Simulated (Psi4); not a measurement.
# PBE/def2-TZVPD (sweep point 8) run of GeH2 (SMILES [H][Ge][H])

What is the vertical ionisation energy of GeH2 at PBE/def2-TZVPD (sweep point 8)? 

The results are computed with Psi4 1.11.

4 further runs of the same task are left out: 4 set aside as unsound or not needed.

## Step 1: Starting point

GeH2: 3 atoms, total charge 0, spin state singlet. As SMILES, `[H][Ge][H]`. Geometry: a GFN2-xTB relaxation, a rough one for these elements and not checked as a minimum.

Bond lengths: Ge1–H2 1.609 Å, Ge1–H3 1.607 Å. Angles: H2–Ge1–H3 86.5°.

## Step 2: A single-point energy at PBE/def2-TZVPD (sweep point 8)

The input, geh2.py:

```python
import psi4

psi4.set_memory('1600 MB')
psi4.set_num_threads(1)
psi4.set_output_file('output.dat', False)

m = psi4.geometry("""
0 1
Ge     0.004590    -0.009050    -0.781020
H      1.098840    -0.017820     0.398440
H     -1.103430     0.026870     0.382580
symmetry c1
""")

psi4.set_options({
    'puream': True,
    'scf_type': 'pk',
    'dft_radial_points': 250,
    'dft_spherical_points': 1202,
})

energy_value = psi4.energy('pbe/def2-TZVPD', molecule=m)
print('E =', round(energy_value, 9))
for k, v in sorted(psi4.core.scalar_variables().items()):
    print(f'{k:45s} {v:18.10f}')
```

Run with:

```
$ python geh2.py
```

output.dat:

```text
[...]
  Running in c1 symmetry.
[...]
  Nuclear repulsion =   21.301569509305626
[...]
  Multiplicity = 1
[...]
  Nalpha       = 17
  Nbeta        = 17
[...]
    Number of basis functions: 72
[...]
   @RKS iter   1: -2076.17916079943097   -1.57175e+00   4.40389e-02 ADIIS/DIIS
[...]
   @RKS iter   9: -2077.82216314457810   -4.74620e-09   6.21525e-08 DIIS
[...]
    Orbital Energies [Eh]
    ---------------------
    Doubly Occupied:
       1A   -397.070173     2A    -49.176076     3A    -43.792695
       4A    -43.788227     5A    -43.787286     6A     -5.976923
       7A     -4.202101     8A     -4.188359     9A     -4.185391
      10A     -1.104599    11A     -1.101271    12A     -1.098958
      13A     -1.090312    14A     -1.088356    15A     -0.470999
      16A     -0.271239    17A     -0.221520
[...]
  @RKS Final Energy: -2077.82216314457810
   => Energetics <=
    Nuclear Repulsion Energy =             21.3015695093056259
    One-Electron Energy =               -2937.5259327335279522
    Two-Electron Energy =                 917.7659040366584122
    DFT Exchange-Correlation Energy =     -79.3637039570138256
    Empirical Dispersion Energy =           0.0000000000000000
    VV10 Nonlocal Energy =                  0.0000000000000000
    Total Energy =                      -2077.8221631445780986
[...]
 Multipole Moments:
 ------------------------------------------------------------------------------------
     Multipole            Electronic (a.u.)      Nuclear  (a.u.)        Total (a.u.)
 ------------------------------------------------------------------------------------
 L = 1.  Multiply by 2.5417464519 to convert [e a0] to [Debye]
 Dipole X            :         -0.0143738            0.0148500            0.0004763
 Dipole Y            :         -2.5620102            2.4299087           -0.1321014
 Dipole Z            :          0.0000000           -0.0000000            0.0000000
 Magnitude           :                                                    0.1321023
[...]
```

Standard output:

```text
E = -2077.822163145
CURRENT ENERGY                                  -2077.8221631446
CURRENT REFERENCE ENERGY                        -2077.8221631446
DD SOLVATION ENERGY                                 0.0000000000
DFT FUNCTIONAL TOTAL ENERGY                     -2077.8221631446
DFT TOTAL ENERGY                                -2077.8221631446
DFT VV10 ENERGY                                     0.0000000000
DFT XC ENERGY                                     -79.3637039570
GRID ELECTRONS ALPHA                               16.9999999928
GRID ELECTRONS BETA                                16.9999999928
GRID ELECTRONS TOTAL                               33.9999999856
NUCLEAR REPULSION ENERGY                           21.3015695093
ONE-ELECTRON ENERGY                             -2937.5259327335
PCM POLARIZATION ENERGY                             0.0000000000
PE ENERGY                                           0.0000000000
SCF ITERATION ENERGY                            -2077.8221631446
SCF ITERATIONS                                      9.0000000000
SCF TOTAL ENERGY                                -2077.8221631446
TWO-ELECTRON ENERGY                               917.7659040367
XC GRID RADIAL POINTS                             250.0000000000
XC GRID SPHERICAL POINTS                         1202.0000000000
XC GRID TOTAL POINTS                           863164.0000000000
```

Run time: 26 s. Hardware: 1 thread of AMD EPYC 7R43 (Zen 3), shared host; peak memory 1.2 GiB.

## Step 3: The doublet cation, same level

The input, job.py:

```python
import psi4

psi4.set_memory('1600 MB')
psi4.set_num_threads(1)
psi4.set_output_file('geh2.out', False)

m = psi4.geometry("""
1 2
Ge     0.004590    -0.009050    -0.781020
H      1.098840    -0.017820     0.398440
H     -1.103430     0.026870     0.382580
units angstrom
symmetry c1
""")

psi4.set_options({
    'reference': 'uks',
    'puream': True,
    'scf_type': 'pk',
    'dft_radial_points': 250,
    'dft_spherical_points': 1202,
    'maxiter': 150,
})

e_tot = psi4.energy('pbe/def2-TZVPD', molecule=m)
print(f'pbe/def2-TZVPD energy: {e_tot:.10f} Eh')
```

Run with:

```
$ python job.py
```

geh2.out:

```text
[...]
  Running in c1 symmetry.
[...]
  Nuclear repulsion =   21.301569509305626
[...]
  Multiplicity = 2
[...]
  Nalpha       = 17
  Nbeta        = 16
[...]
    Number of basis functions: 72
[...]
   @UKS iter   1: -2076.06906395588931   -1.46165e+00   4.23423e-02 ADIIS/DIIS
[...]
   @UKS iter  10: -2077.47156226590232   -3.23148e-08   1.14561e-07 DIIS
[...]
   @S^2 Observed:                7.526978041E-01
[...]
    Orbital Energies [Eh]
    ---------------------
    Alpha Occupied:
       1A   -397.401479     2A    -49.504386     3A    -44.121183
       4A    -44.117677     5A    -44.115721     6A     -6.305558
       7A     -4.530092     8A     -4.518494     9A     -4.513459
      10A     -1.432731    11A     -1.430425    12A     -1.426011
      13A     -1.419762    14A     -1.417413    15A     -0.772744
      16A     -0.556983    17A     -0.533550
    Alpha Virtual:
      18A     -0.418521    19A     -0.264355    20A     -0.219372
      21A     -0.146433    22A     -0.135714    23A     -0.128693
      24A     -0.119635    25A     -0.076882    26A     -0.076311
[...]
  @UKS Final Energy: -2077.47156226590232
   => Energetics <=
    Nuclear Repulsion Energy =             21.3015695093056259
    One-Electron Energy =               -2926.6057261674332040
    Two-Electron Energy =                 906.9328512891437413
    DFT Exchange-Correlation Energy =     -79.1002568969182107
    Empirical Dispersion Energy =           0.0000000000000000
    VV10 Nonlocal Energy =                  0.0000000000000000
    Total Energy =                      -2077.4715622659023211
[...]
 Multipole Moments:
 ------------------------------------------------------------------------------------
     Multipole            Electronic (a.u.)      Nuclear  (a.u.)        Total (a.u.)
 ------------------------------------------------------------------------------------
 L = 1.  Multiply by 2.5417464519 to convert [e a0] to [Debye]
 Dipole X            :         -0.0142459            0.0148500            0.0006042
 Dipole Y            :         -2.3469806            2.4299087            0.0829281
 Dipole Z            :          0.0000000           -0.0000000            0.0000000
 Magnitude           :                                                    0.0829303
[...]
```

On the terminal:

```text
pbe/def2-TZVPD energy: -2077.4715622659 Eh
```

Wall time 42 s (1 thread of AMD EPYC 7R43 (Zen 3), shared host); peak memory 1.2 GiB.

## Step 4: Outcome

Level: PBE/def2-TZVPD (sweep point 8).

| quantity | value |
| --- | --- |
| singlet GeH2: total energy | -2077.82216 Eh |
| singlet GeH2: dipole moment | 0.34 D |
| singlet GeH2: HOMO energy | -6.03 eV |
| singlet GeH2: LUMO energy | -3.95 eV |
| singlet GeH2: HOMO–LUMO gap | 2.07 eV |
| doublet cation: total energy | -2077.47156 Eh |
| doublet cation: HOMO energy (highest over α and β) | -14.52 eV |
| doublet cation: LUMO energy (lowest over α and β) | -13.08 eV |
| doublet cation: ⟨S²⟩ | 0.753 |
| vertical ionisation energy (to the doublet cation) | 9.540 eV |

Removing an electron at fixed nuclei costs 9.54 eV (220 kcal/mol). −ε(HOMO) before ionisation, 6.03 eV, is 3.51 eV below this ionisation energy.
